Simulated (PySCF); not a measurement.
# C₁₁H₈N₂: NMR shifts at several levels of theory, part 2 of 2

PySCF 2.14.0. Atoms count from 0.

**5. Shielding tensors: wB97X-D/pcSseg-1**

The job: settings as JSON, then the geometry in Å.

```
{"job": {"kind": "nmr", "xc": "wB97X-D", "basis": "pcSseg-1", "pop": false}, "charge": 0, "multiplicity": 1}
C      2.814114     1.355771     0.251269
C      1.476046     0.698761     0.127413
N      0.403768     1.409383     0.365523
C     -0.825035     0.843511     0.262992
C     -1.965730     1.639576     0.529430
C     -3.228212     1.099693     0.436278
C     -3.410061    -0.255611     0.073277
C     -2.322363    -1.054319    -0.191713
C     -1.011108    -0.523999    -0.102668
C      0.148737    -1.285127    -0.358849
C      1.387987    -0.688312    -0.247134
C      2.579790    -1.434975    -0.498182
N      3.554770    -2.030485    -0.698393
H      3.436106     0.845833     1.003608
H      2.676080     2.403642     0.541444
H      3.366840     1.308310    -0.700100
H     -1.799565     2.681648     0.807579
H     -4.102217     1.721457     0.644248
H     -4.419991    -0.665640     0.004356
H     -2.452696    -2.102489    -0.472887
H      0.065049    -2.336987    -0.642360
```

Method: GIAO wB97X-D/pcSseg-1 NMR shielding, non-relativistic, gas phase.

The program printed:

```text
coarse grid: 19032 points
cycle   1  E = -533.0370435912  dE =  2.955e+00  |g| = 6.315e-01  |ddm| = 4.895e+00
cycle   2  E = -532.9390260546  dE =  9.802e-02  |g| = 9.818e-01  |ddm| = 1.808e+00
cycle   3  E = -533.1437079530  dE = -2.047e-01  |g| = 8.168e-02  |ddm| = 9.919e-01
cycle   4  E = -533.1448962359  dE = -1.188e-03  |g| = 5.464e-02  |ddm| = 1.382e-01
cycle   5  E = -533.1455431441  dE = -6.469e-04  |g| = 1.282e-02  |ddm| = 6.454e-02
cycle   6  E = -533.1455810809  dE = -3.794e-05  |g| = 4.209e-03  |ddm| = 2.035e-02
cycle   7  E = -533.1455873790  dE = -6.298e-06  |g| = 1.563e-03  |ddm| = 7.611e-03
final grid: 188248 points
cycle   8  E = -533.2270406291  dE = -2.452e-04  |g| = 5.989e-03  |ddm| = 8.262e-02
cycle   9  E = -533.2270378231  dE =  2.806e-06  |g| = 7.535e-03  |ddm| = 1.243e-02
cycle  10  E = -533.2270489130  dE = -1.109e-05  |g| = 1.457e-03  |ddm| = 6.492e-03
cycle  11  E = -533.2270493784  dE = -4.654e-07  |g| = 5.647e-04  |ddm| = 1.957e-03
cycle  12  E = -533.2270494624  dE = -8.406e-08  |g| = 1.121e-04  |ddm| = 6.467e-04
cycle  13  E = -533.2270494700  dE = -7.615e-09  |g| = 6.500e-05  |ddm| = 2.276e-04
cycle  14  E = -533.2270494727  dE = -2.616e-09  |g| = 2.509e-05  |ddm| = 1.445e-04
cycle  15  E = -533.2270494732  dE = -5.355e-10  |g| = 1.116e-05  |ddm| = 6.455e-05
converged SCF energy = -533.2270494732

GIAO shielding tensors (ppm)
atom      isotropic    diamagn.    paramagn.     s11        s22        s33       span
  0 C      157.198     246.647     -89.450    137.287    149.523    184.783     47.496
  1 C       17.848     254.422    -236.573    -74.516    -15.922    143.983    218.499
  2 N      -86.312     335.919    -422.231   -369.117   -142.358    252.538    621.656
  3 C       30.986     252.353    -221.367    -51.611    -16.374    160.942    212.553
  4 C       46.172     250.474    -204.302    -53.961     35.073    157.404    211.365
  5 C       45.425     255.318    -209.893    -69.760     32.062    173.973    243.733
  6 C       51.023     255.355    -204.333    -60.744     37.841    175.971    236.716
  7 C       49.939     249.998    -200.059    -53.372     41.003    162.185    215.556
  8 C       55.931     262.399    -206.468    -18.903     -9.089    195.786    214.689
  9 C       33.374     249.198    -215.824    -74.773     16.569    158.325    233.097
 10 C       72.366     263.095    -190.729    -30.535     86.916    160.717    191.253
 11 C       61.278     259.186    -197.908    -62.203    -48.413    294.451    356.653
 12 N      -62.941     341.722    -404.663   -224.074   -191.356    226.606    450.680
 13 H       28.335      27.369       0.967     23.809     28.131     33.065      9.255
 14 H       28.485      27.468       1.018     23.079     27.774     34.604     11.525
 15 H       28.336      27.367       0.969     23.802     28.141     33.064      9.261
 16 H       22.958      30.492      -7.534     18.429     23.223     27.223      8.794
 17 H       23.357      27.962      -4.604     19.444     24.041     26.588      7.144
 18 H       23.627      28.170      -4.543     19.597     24.457     26.826      7.229
 19 H       23.434      31.145      -7.711     18.651     23.835     27.816      9.164
 20 H       22.935      32.916      -9.981     18.243     22.030     28.531     10.289
```

Wall time 56 s (8 threads of Intel Xeon Platinum 8488C (Sapphire Rapids), shared host).

Key values: δ C1 166.7, C3 153.6, C9 151.2, C5 139.1, H20 8.45, H16 8.42 ppm.

**6. Shielding tensors: KT2/pcSseg-1**

Same as in step 5 but for these lines:

```diff
@@ -1,2 +1,2 @@
-{"job": {"kind": "nmr", "xc": "wB97X-D", "basis": "pcSseg-1", "pop": false}, "charge": 0, "multiplicity": 1}
+{"job": {"kind": "nmr", "xc": "KT2", "basis": "pcSseg-1", "pop": false}, "charge": 0, "multiplicity": 1}
 C      2.814114     1.355771     0.251269
```

Level: GIAO KT2/pcSseg-1 NMR shielding, non-relativistic, gas phase.

The program printed:

```text
coarse grid: 19032 points
cycle   1  E = -542.8311704294  dE =  1.999e+00  |g| = 6.343e-01  |ddm| = 5.073e+00
cycle   2  E = -542.4185459458  dE =  4.126e-01  |g| = 1.438e+00  |ddm| = 2.825e+00
cycle   3  E = -542.8893557622  dE = -4.708e-01  |g| = 4.303e-01  |ddm| = 2.097e+00
cycle   4  E = -542.9365337656  dE = -4.718e-02  |g| = 6.173e-02  |ddm| = 4.705e-01
cycle   5  E = -542.9369297928  dE = -3.960e-04  |g| = 4.399e-02  |ddm| = 1.073e-01
cycle   6  E = -542.9374263218  dE = -4.965e-04  |g| = 1.319e-02  |ddm| = 6.774e-02
cycle   7  E = -542.9374690573  dE = -4.274e-05  |g| = 4.263e-03  |ddm| = 1.751e-02
cycle   8  E = -542.9374731950  dE = -4.138e-06  |g| = 1.485e-03  |ddm| = 6.682e-03
final grid: 188248 points
cycle   9  E = -542.9147326449  dE = -4.642e-04  |g| = 1.552e-02  |ddm| = 1.730e-01
cycle  10  E = -542.9146958112  dE =  3.683e-05  |g| = 1.895e-02  |ddm| = 4.380e-02
cycle  11  E = -542.9147797505  dE = -8.394e-05  |g| = 7.623e-03  |ddm| = 3.074e-02
cycle  12  E = -542.9147952585  dE = -1.551e-05  |g| = 1.768e-03  |ddm| = 1.097e-02
cycle  13  E = -542.9147960161  dE = -7.576e-07  |g| = 7.209e-04  |ddm| = 3.159e-03
cycle  14  E = -542.9147961316  dE = -1.156e-07  |g| = 2.817e-04  |ddm| = 8.788e-04
cycle  15  E = -542.9147961466  dE = -1.496e-08  |g| = 1.376e-04  |ddm| = 3.864e-04
cycle  16  E = -542.9147961512  dE = -4.578e-09  |g| = 3.796e-05  |ddm| = 1.853e-04
cycle  17  E = -542.9147961515  dE = -3.583e-10  |g| = 9.862e-06  |ddm| = 4.754e-05
converged SCF energy = -542.9147961515

GIAO shielding tensors (ppm)
atom      isotropic    diamagn.    paramagn.     s11        s22        s33       span
  0 C      156.380     249.244     -92.864    136.800    148.004    184.334     47.534
  1 C       31.210     254.884    -223.673    -45.827     -0.212    139.670    185.498
  2 N      -60.316     335.693    -396.009   -309.399   -112.453    240.904    550.303
  3 C       43.461     252.863    -209.402    -26.391     -0.025    156.799    183.191
  4 C       56.862     250.690    -193.829    -30.296     46.786    154.095    184.391
  5 C       56.526     254.767    -198.241    -44.747     44.931    169.394    214.141
  6 C       60.761     254.962    -194.201    -38.441     49.161    171.562    210.003
  7 C       60.388     249.665    -189.276    -29.625     53.044    157.746    187.371
  8 C       64.735     260.891    -196.155     -5.338      6.649    192.895    198.234
  9 C       47.560     248.349    -200.790    -44.619     33.362    153.936    198.555
 10 C       81.338     262.332    -180.993     -5.369     92.859    156.525    161.894
 11 C       69.625     259.008    -189.383    -42.532    -30.048    281.456    323.988
 12 N      -44.273     342.645    -386.918   -187.562   -162.608    217.352    404.913
 13 H       28.139      27.474       0.666     23.697     27.885     32.836      9.139
 14 H       28.512      27.629       0.883     23.576     27.713     34.247     10.672
 15 H       28.139      27.467       0.672     23.689     27.893     32.835      9.145
 16 H       23.221      30.713      -7.492     18.935     23.793     26.934      7.998
 17 H       23.501      28.078      -4.576     19.554     24.661     26.289      6.735
 18 H       23.747      28.257      -4.511     19.778     24.925     26.537      6.759
 19 H       23.626      31.658      -8.032     18.991     24.354     27.533      8.542
 20 H       23.233      33.225      -9.992     18.611     22.930     28.158      9.547
```

It took 33 s on 8 threads of Intel Xeon Platinum 8488C (Sapphire Rapids), shared host.

Key values: δ C1 152.0, C3 139.8, C9 135.7, C5 126.7, H16 7.96, H20 7.95 ppm.

**7. Shielding tensors: HF/pcSseg-1**

Same as in step 6 but for these lines:

```diff
@@ -1,2 +1,2 @@
-{"job": {"kind": "nmr", "xc": "KT2", "basis": "pcSseg-1", "pop": false}, "charge": 0, "multiplicity": 1}
+{"job": {"kind": "nmr", "xc": "HF", "basis": "pcSseg-1", "pop": false}, "charge": 0, "multiplicity": 1}
 C      2.814114     1.355771     0.251269
```

Level: GIAO HF/pcSseg-1 NMR shielding, non-relativistic, gas phase.

The program printed:

```text
final grid: 188248 points
cycle   1  E = -529.7988632596  dE =  4.073e+00  |g| = 8.086e-01  |ddm| = 4.838e+00
cycle   2  E = -529.9381462183  dE = -1.393e-01  |g| = 5.867e-01  |ddm| = 1.393e+00
cycle   3  E = -530.0112967952  dE = -7.315e-02  |g| = 1.598e-01  |ddm| = 7.629e-01
cycle   4  E = -530.0188243322  dE = -7.528e-03  |g| = 3.964e-02  |ddm| = 2.517e-01
cycle   5  E = -530.0192964736  dE = -4.721e-04  |g| = 1.069e-02  |ddm| = 6.842e-02
cycle   6  E = -530.0193441142  dE = -4.764e-05  |g| = 4.495e-03  |ddm| = 2.404e-02
cycle   7  E = -530.0193566182  dE = -1.250e-05  |g| = 1.835e-03  |ddm| = 1.198e-02
cycle   8  E = -530.0193589883  dE = -2.370e-06  |g| = 7.254e-04  |ddm| = 4.578e-03
cycle   9  E = -530.0193595226  dE = -5.343e-07  |g| = 3.238e-04  |ddm| = 1.814e-03
cycle  10  E = -530.0193596489  dE = -1.263e-07  |g| = 1.503e-04  |ddm| = 8.703e-04
cycle  11  E = -530.0193596796  dE = -3.067e-08  |g| = 6.864e-05  |ddm| = 4.254e-04
cycle  12  E = -530.0193596852  dE = -5.597e-09  |g| = 2.912e-05  |ddm| = 1.659e-04
cycle  13  E = -530.0193596861  dE = -9.645e-10  |g| = 1.179e-05  |ddm| = 7.660e-05
converged SCF energy = -530.0193596861

GIAO shielding tensors (ppm)
atom      isotropic    diamagn.    paramagn.     s11        s22        s33       span
  0 C      165.902     243.262     -77.360    147.602    160.204    189.900     42.299
  1 C       20.358     252.623    -232.265    -83.217    -13.462    157.752    240.969
  2 N      -80.795     333.746    -414.541   -361.686   -145.901    265.201    626.887
  3 C       32.913     250.074    -217.161    -58.072    -17.514    174.326    232.398
  4 C       54.578     250.167    -195.589    -52.555     48.942    167.346    219.901
  5 C       49.256     256.580    -207.324    -74.567     39.469    182.866    257.433
  6 C       59.422     256.322    -196.899    -57.690     51.407    184.550    242.240
  7 C       54.808     250.074    -195.266    -59.608     51.612    172.422    232.030
  8 C       63.500     262.719    -199.219    -10.632     -2.797    203.928    214.560
  9 C       33.122     248.795    -215.673    -87.660     19.143    167.882    255.541
 10 C       81.837     262.004    -180.167    -29.959    102.543    172.926    202.885
 11 C       68.402     259.955    -191.553    -60.990    -48.180    314.375    375.365
 12 N      -70.472     339.388    -409.861   -237.712   -187.288    213.583    451.295
 13 H       28.616      27.295       1.321     23.724     28.214     33.909     10.185
 14 H       28.590      27.422       1.168     22.505     27.908     35.358     12.853
 15 H       28.616      27.291       1.325     23.716     28.222     33.910     10.193
 16 H       23.132      30.508      -7.376     17.747     24.118     27.531      9.783
 17 H       23.557      28.323      -4.766     19.131     24.712     26.829      7.699
 18 H       23.989      28.546      -4.557     19.261     25.338     27.368      8.107
 19 H       23.571      30.806      -7.235     18.170     24.497     28.045      9.875
 20 H       22.794      32.476      -9.682     17.633     22.038     28.712     11.079
```

It took 25 s on 8 threads of Intel Xeon Platinum 8488C (Sapphire Rapids), shared host.

Key values: δ C1 170.5, C3 157.9, C9 157.7, C5 141.6, H20 8.89, H16 8.55 ppm.

**8. Comparing the runs: NMR shifts**

Shifts (ppm) of some atoms, chosen among heavy atoms and hydrogens apart, with basis size and wall time:

```csv
run,C1,C3,C9,H16,H20,N2,N12,functions,time
PBE0/pcSseg-1,164.5,151.5,148.7,8.39,8.37,351.6,331.4,261,45 s
PBE/pcSseg-1,161.4,148.0,144.6,8.18,8.11,349.8,330.3,261,34 s
wB97X-D/pcSseg-1,166.7,153.6,151.2,8.42,8.45,350.3,326.9,261,56 s
KT2/pcSseg-1,152.0,139.8,135.7,7.96,7.95,324.6,308.6,261,33 s
HF/pcSseg-1,170.5,157.9,157.7,8.55,8.89,346.5,336.2,261,25 s
```

**9. Results**

The summary covers parts 1 to 2.

```
                                                              quantity                                                                           value
                                                           point group                                                                              Cs
                                  rotational constants (main isotopes)                                                            1.96, 0.55, 0.43 GHz
                                13C shifts against TMS (PBE0/pcSseg-1)  164.5, 151.5, 148.7, 137.9, 137.3, 133.5, 132.7, 127.8, 123.2, 110.7, 27.3 ppm
1H shifts against TMS (PBE0/pcSseg-1, means over atoms taken as alike)                                          8.39, 8.37, 8.02, 7.93, 7.76, 3.01 ppm
                                15N shifts against NH3 (PBE0/pcSseg-1)                                                                351.6, 331.4 ppm
                                             range of the shift of N12                                                              308.6 to 336.2 ppm
```

What this shows: Single values in the summary come from the first sound run of each kind (PBE0/pcSseg-1), which need not be the best level. The optimisation took 6 steps and gained 0.058 eV; among the close pairs (by a distance rule), C10–C11 changed most, from 1.410 to 1.429 Å. At PBE0/pcSseg-1: The widest tensor belongs to N2: span 623 ppm, with a paramagnetic part of -421 ppm. NICS(1)zz of -25 ppm above the planar ring from C1 marks a diatropic (aromatic) ring current. NICS(1)zz of -29 ppm above the planar ring from C3 marks a diatropic (aromatic) ring current. In ppm, N12 moves most: its shift spreads over 27.6 ppm, from 308.6 (KT2/pcSseg-1) to 336.2 (HF/pcSseg-1).
